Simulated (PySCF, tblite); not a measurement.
**C8H10GeO: geometry, infrared bands and NMR shifts**

What infrared bands and NMR shifts should C8H10GeO (`C#C[C]1=C(OCC)C=[CH][GeH2]1`) show?

The runs use tblite 0.8.0 and PySCF 2.14.0, with density-fitted response routines of our own; the level of theory stands in each step. All values are computed, except where a source is named. Atoms are numbered from 0 throughout.

## Step 1: The starting structure

20 atoms, charge 0, multiplicity 1; geometry from: force field or distance geometry start.

Bonds of the start (Å): C0–C1 1.21, C1–C2 1.43, C2–C3 1.33, C3–O4 1.40, O4–C5 1.43, C5–C6 1.53, C3–C7 1.47, C7–C8 1.33, C8–Ge9 1.91, Ge9–C2 1.91, C0–H10 1.05, C5–H11 1.11, C5–H12 1.11, C6–H13 1.11, C6–H14 1.10, C6–H15 1.10, C7–H16 1.08, C8–H17 1.09, Ge9–H18 1.55, Ge9–H19 1.55.

## Step 2: Optimising the geometry with GFN2-xTB

What the job is given:

```
{"job": {"kind": "relax", "xc": "GFN2-xTB", "basis": "xTB"}, "charge": 0, "multiplicity": 1}
C      0.315000     2.723500     2.172100
C     -0.291400     1.870300     1.562600
C     -0.984900     0.835500     0.859100
C     -0.417300    -0.031100     0.030200
O      0.963900    -0.028800    -0.183200
C      1.617000    -0.947600    -1.058500
C      3.113900    -0.649100    -1.076500
C     -1.341700    -0.997500    -0.583300
C     -2.619400    -0.859700    -0.246700
Ge    -2.877400     0.582400     0.976200
H      0.824200     3.480000     2.698500
H      1.214400    -0.850800    -2.085000
H      1.453800    -1.984000    -0.684200
H      3.535800    -0.754900    -0.051700
H      3.626200    -1.359200    -1.744800
H      3.288700     0.382400    -1.426300
H     -1.027300    -1.771500    -1.270800
H     -3.419700    -1.492100    -0.625400
H     -3.667700     1.761400     0.352400
H     -3.311200     0.101700     2.382100
```

On the command line:

```bash
$ OMP_NUM_THREADS=1 python probes_run.py task.json out
```

This one command runs all jobs of the session in turn.

The program printed:

```text
step      E/eV     max force
  0    -763.85072    2.988
  1    -763.98080    1.299
  2    -764.01805    1.528
  3    -764.03423    1.396
  4    -764.06668    0.410
  5    -764.08795    0.449
  6    -764.11108    0.565
  7    -764.12276    0.355
  8    -764.13220    0.229
  9    -764.13824    0.262
 10    -764.14359    0.247
 11    -764.14748    0.169
 12    -764.15037    0.106
 13    -764.15261    0.131
 14    -764.15438    0.116
 15    -764.15583    0.084
 16    -764.15709    0.078
 17    -764.15824    0.114
 18    -764.15919    0.091
 19    -764.15984    0.065
 20    -764.16032    0.056
 21    -764.16080    0.066
 22    -764.16135    0.073
 23    -764.16191    0.060
 24    -764.16234    0.046
 25    -764.16262    0.038
 26    -764.16282    0.034
 27    -764.16301    0.033
 28    -764.16321    0.035
 29    -764.16342    0.044
 30    -764.16364    0.042
 31    -764.16384    0.026
 32    -764.16401    0.028
 33    -764.16413    0.030
 34    -764.16423    0.034
 35    -764.16433    0.029
 36    -764.16444    0.028
 37    -764.16455    0.025
 38    -764.16464    0.021
 39    -764.16468    0.013
 40    -764.16471    0.010
 41    -764.16473    0.011
 42    -764.16475    0.013
 43    -764.16476    0.010
 44    -764.16477    0.006
```

Relaxation path: (not every step is listed)

```tsv
step	energy from step 0 (eV)	largest force (eV/Å)
0	0.0000	2.9877
1	-0.1301	1.2991
2	-0.1673	1.5280
3	-0.1835	1.3964
4	-0.2160	0.4098
5	-0.2372	0.4493
6	-0.2604	0.5654
7	-0.2720	0.3549
8	-0.2815	0.2287
11	-0.2968	0.1688
14	-0.3037	0.1160
17	-0.3075	0.1139
20	-0.3096	0.0562
23	-0.3112	0.0602
26	-0.3121	0.0343
29	-0.3127	0.0436
32	-0.3133	0.0279
35	-0.3136	0.0285
38	-0.3139	0.0208
39	-0.3140	0.0128
40	-0.3140	0.0103
41	-0.3140	0.0110
42	-0.3140	0.0133
43	-0.3140	0.0105
44	-0.3140	0.0064
```

Close pairs (by a distance rule), those that changed most:

```tsv
bond	before (Å)	after (Å)	change (Å)
Ge9–H18	1.550	1.502	-0.049
Ge9–H19	1.548	1.502	-0.046
C3–O4	1.398	1.355	-0.043
C2–Ge9	1.913	1.954	+0.041
C8–Ge9	1.908	1.949	+0.041
C2–C3	1.327	1.363	+0.036
C1–C2	1.431	1.396	-0.034
C6–H13	1.113	1.086	-0.027
```

The end geometry stands in the next job.

## Step 3: Infrared spectrum with GFN2-xTB

What the job is given:

```
{"job": {"kind": "ir", "xc": "GFN2-xTB", "basis": "xTB"}, "charge": 0, "multiplicity": 1}
C      0.371418     2.738616     2.170017
C     -0.213000     1.875846     1.567476
C     -0.937918     0.892891     0.890621
C     -0.376867    -0.020131     0.048007
O      0.960670    -0.000523    -0.168013
C      1.552953    -0.942217    -1.039171
C      3.046991    -0.659092    -1.067149
C     -1.279708    -0.981599    -0.579912
C     -2.584847    -0.904876    -0.291349
Ge    -2.863281     0.565158     0.958239
H      0.894747     3.485011     2.688258
H      1.133111    -0.843694    -2.050619
H      1.371273    -1.964555    -0.677484
H      3.460204    -0.754713    -0.066857
H      3.545396    -1.360948    -1.730000
H      3.224480     0.353672    -1.418181
H     -0.877081    -1.722643    -1.255954
H     -3.302438    -1.583378    -0.720389
H     -3.727655     1.678255     0.440177
H     -3.403597     0.159599     2.299246
```

The program printed:

```text
mode    cm-1     km/mol
  1      42.2      1.18
  2      87.9      0.16
  3      89.1      1.96
  4     114.8      0.00
  5     158.8      0.52
  6     173.0      0.03
  7     208.5      0.41
  8     255.7      1.19
  9     268.3      6.33
 10     337.2      0.61
 11     366.3      3.92
 12     367.7      2.72
 13     404.8     11.62
 14     470.0     80.32
 15     487.2      7.20
 16     534.2     50.05
 17     585.2     47.55
 18     587.3      0.27
 19     594.4     25.56
 20     631.4      3.60
 21     665.2      2.06
 22     717.8     38.20
 23     750.4     51.39
 24     827.8    234.92
 25     847.5      1.87
 26     860.2     11.07
 27     900.0      1.99
 28     983.2     11.85
 29    1083.5     22.97
 30    1086.7      7.45
 31    1135.2     75.51
 32    1140.7     11.90
 33    1179.3      9.44
 34    1225.8    252.07
 35    1257.9      0.49
 36    1315.8     84.62
 37    1341.4     47.67
 38    1402.1     11.16
 39    1473.8      3.43
 40    1485.8      4.06
 41    1492.9      4.13
 42    1509.9     74.03
 43    1591.5     80.06
 44    1959.1    271.35
 45    2015.0    484.13
 46    2224.8      2.95
 47    2866.6     59.58
 48    2891.0     53.61
 49    3047.7     27.31
 50    3052.3     22.82
 51    3055.6     16.22
 52    3064.3     39.31
 53    3091.2     38.75
 54    3395.9      3.32
```

Which atoms move in the most intense modes:

```tsv
cm⁻¹	km/mol	atoms
470	80.3	C2 25 %, H18 16 %, H19 16 %
828	234.9	H19 48 %, H18 48 %
1135	75.5	C5 34 %, O4 22 %, H14 11 %, C6 10 %
1226	252.1	C3 36 %, H16 26 %, O4 18 %
1316	84.6	C3 27 %, H16 20 %, C7 15 %
1592	80.1	C7 38 %, C8 27 %, C3 18 %, C2 13 %
1959	271.4	H19 50 %, H18 49 %
2015	484.1	H18 50 %, H19 49 %
```

## Step 4: Nuclear shieldings: PBE0/pcSseg-1

Settings changed since step 3:

```diff
@@ -1,2 +1,2 @@
-{"job": {"kind": "ir", "xc": "GFN2-xTB", "basis": "xTB"}, "charge": 0, "multiplicity": 1}
+{"job": {"kind": "nmr", "xc": "PBE0", "basis": "pcSseg-1"}, "charge": 0, "multiplicity": 1}
 C      0.371418     2.738616     2.170017
```

Method: GIAO PBE0/pcSseg-1 NMR shielding, non-relativistic, gas phase.

The program printed:

```text
coarse grid: 78760 points
cycle   1  E = -2461.8595153926  dE =  9.347e-01  |g| = 1.059e+00  |ddm| = 4.564e+00
cycle   2  E = -2461.7838669179  dE =  7.565e-02  |g| = 1.197e+00  |ddm| = 1.739e+00
cycle   3  E = -2461.9863390565  dE = -2.025e-01  |g| = 1.845e-01  |ddm| = 1.095e+00
cycle   4  E = -2461.9920976613  dE = -5.759e-03  |g| = 7.498e-02  |ddm| = 2.124e-01
cycle   5  E = -2461.9931276360  dE = -1.030e-03  |g| = 1.396e-02  |ddm| = 7.651e-02
cycle   6  E = -2461.9931595346  dE = -3.190e-05  |g| = 8.071e-03  |ddm| = 1.971e-02
cycle   7  E = -2461.9931755687  dE = -1.603e-05  |g| = 1.848e-03  |ddm| = 7.827e-03
cycle   8  E = -2461.9931763031  dE = -7.344e-07  |g| = 7.609e-04  |ddm| = 2.634e-03
final grid: 167632 points
cycle   9  E = -2461.9932063952  dE =  4.044e-07  |g| = 1.537e-03  |ddm| = 3.139e-03
cycle  10  E = -2461.9932043367  dE =  2.058e-06  |g| = 3.264e-03  |ddm| = 4.785e-03
cycle  11  E = -2461.9932069694  dE = -2.633e-06  |g| = 1.948e-04  |ddm| = 3.246e-03
cycle  12  E = -2461.9932069789  dE = -9.502e-09  |g| = 4.281e-05  |ddm| = 2.003e-04
cycle  13  E = -2461.9932069794  dE = -4.802e-10  |g| = 5.481e-06  |ddm| = 4.435e-05
converged SCF energy = -2461.9932069794

GIAO shielding tensors (ppm)
atom      isotropic    diamagn.    paramagn.     s11        s22        s33       span
  0 C       92.198     262.672    -170.474     36.197     56.664    183.732    147.535
  1 C      101.919     241.309    -139.391      0.428      5.577    299.751    299.323
  2 C       92.467     269.671    -177.204     27.593     93.794    156.014    128.421
  3 C        8.130     253.344    -245.214    -93.922     35.855     82.456    176.378
  4 O      183.497     401.971    -218.474     63.126    236.456    250.909    187.783
  5 C      120.139     247.127    -126.988     92.054    106.993    161.370     69.316
  6 C      169.222     245.212     -75.990    153.815    168.587    185.265     31.449
  7 C       41.376     257.106    -215.729    -75.532     52.552    147.109    222.640
  8 C       47.435     259.880    -212.445    -61.064     32.219    171.151    232.215
  9 Ge    1471.948    2752.154   -1280.205   1382.622   1435.265   1597.958    215.337
 10 H       28.565      35.591      -7.027     24.589     25.419     35.686     11.096
 11 H       27.551      31.845      -4.295     22.421     28.365     31.866      9.444
 12 H       27.550      31.844      -4.294     22.425     28.365     31.860      9.435
 13 H       30.000      29.092       0.908     26.130     28.399     35.472      9.342
 14 H       30.607      26.490       4.117     26.347     27.787     37.687     11.340
 15 H       30.002      29.099       0.903     26.127     28.412     35.466      9.339
 16 H       24.522      32.922      -8.400     21.661     22.172     29.733      8.072
 17 H       25.234      30.362      -5.127     24.111     25.091     26.502      2.391
 18 H       27.071      27.571      -0.501     20.644     21.631     38.937     18.294
 19 H       27.069      27.572      -0.503     20.643     21.630     38.933     18.290
```

It took 84 s on 1 thread of Arm Neoverse V1, shared host; peak memory 1.2 GiB.

The references, computed at this level on geometries of the same kind, shield at (ppm): 1H TMS 31.72, 13C TMS 186.9, 17O H2O 336.1, 73Ge GeMe4 1331. Their shielding less the atom's gives the shift. The references are single molecules in the gas phase, so shifts against H2O, NH3, PH3, H3PO4 or CFCl3 are not on the usual liquid scales and can be off by tens of ppm. Atoms listed in one row are averaged.

```tsv
atoms	environment	σ (ppm)	δ (ppm)
C3	alkene carbon bearing oxygen	8.1	178.8
C7	alkene CH	41.4	145.5
C8	alkene CH	47.4	139.5
C0	terminal alkyne carbon	92.2	94.7
C2	β carbon of an enol-ether or enamine type C=C	92.5	94.5
C1	alkyne carbon	101.9	85.0
C5	sp3 CH2 bonded to O	120.1	66.8
C6	methyl carbon	169.2	17.7
H16	hydrogen on an alkene CH	24.52	7.19
H17	hydrogen on an alkene CH	25.23	6.48
H18, H19	hydrogen on a germanium bonded to 2 C, in a 5-membered ring	27.07	4.65
H11, H12	hydrogen on an sp3 CH2 bonded to O	27.55	4.17
H10	hydrogen on a terminal alkyne carbon	28.56	3.15
H13, H14, H15	hydrogen on a methyl carbon	30.20	1.51
O4	ether oxygen	183.5	152.6
Ge9	germanium bonded to 2 C, 2 H, in a 5-membered ring	1472	-141
```

The run also stored atomic charges by several schemes (e):

```tsv
atoms	Mulliken	IAO	Hirshfeld	ESP fit
C0	-0.43	-0.27	-0.13	-0.46
C1	0.48	-0.01	-0.07	0.08
C2	-0.68	-0.33	-0.12	-0.31
C3	0.32	0.22	0.08	0.29
O4	-0.47	-0.32	-0.09	-0.32
C5	-0.05	-0.05	0.01	0.40
C6	-0.24	-0.42	-0.12	-0.49
C7	-0.10	-0.17	-0.06	-0.03
C8	-0.37	-0.38	-0.13	-0.54
Ge9	0.70	0.66	0.34	0.53
```

Mayer bond orders: C0–C1 2.26, C1–C2 1.15, C2–C3 1.53, C3–O4 1.08, O4–C5 0.87, C5–C6 1.08, C3–C7 1.09, C7–C8 1.76, C8–Ge9 0.85, Ge9–C2 0.83.

Ring of atoms C2, C3, C7, C8, Ge9: NICS(0) -2.0, NICS(1) -2.5, NICS(1)zz 2.1 ppm (means of both faces).

## Step 5: What came out

| quantity | value |
| --- | --- |
| strongest single infrared mode (GFN2-xTB) | 2015 cm⁻¹, 484 km/mol |
| zero-point energy (GFN2-xTB) | 91.1 kcal/mol |
| 13C shifts against TMS (PBE0/pcSseg-1) | 178.8, 145.5, 139.5, 94.7, 94.5, 85.0, 66.8, 17.7 ppm |
| 1H shifts against TMS (PBE0/pcSseg-1, means over atoms taken as alike) | 7.19, 6.48, 4.65, 4.17, 3.15, 1.51 ppm |
| 17O shifts against H2O (PBE0/pcSseg-1) | 152.6 ppm |
| 73Ge shifts against GeMe4 (PBE0/pcSseg-1) | -141 ppm |

**Reading.** Relaxing lowered the energy by 0.314 eV in 44 steps; the close pair that moved most is Ge9–H18, from 1.550 to 1.502 Å. All 54 modes are real, so the xTB geometry is a minimum. The strongest single mode, at 2015 cm⁻¹, moves mainly H18 and H19. Unscaled tight-binding wavenumbers are off by several per cent, some by more. Its intensities can rank the bands wrongly. At PBE0/pcSseg-1: Shielding is most anisotropic at C1 (span 299 ppm, paramagnetic term -139 ppm). Spin-orbit coupling is left out, which matters for shieldings and couplings at and beside the heavy atoms.
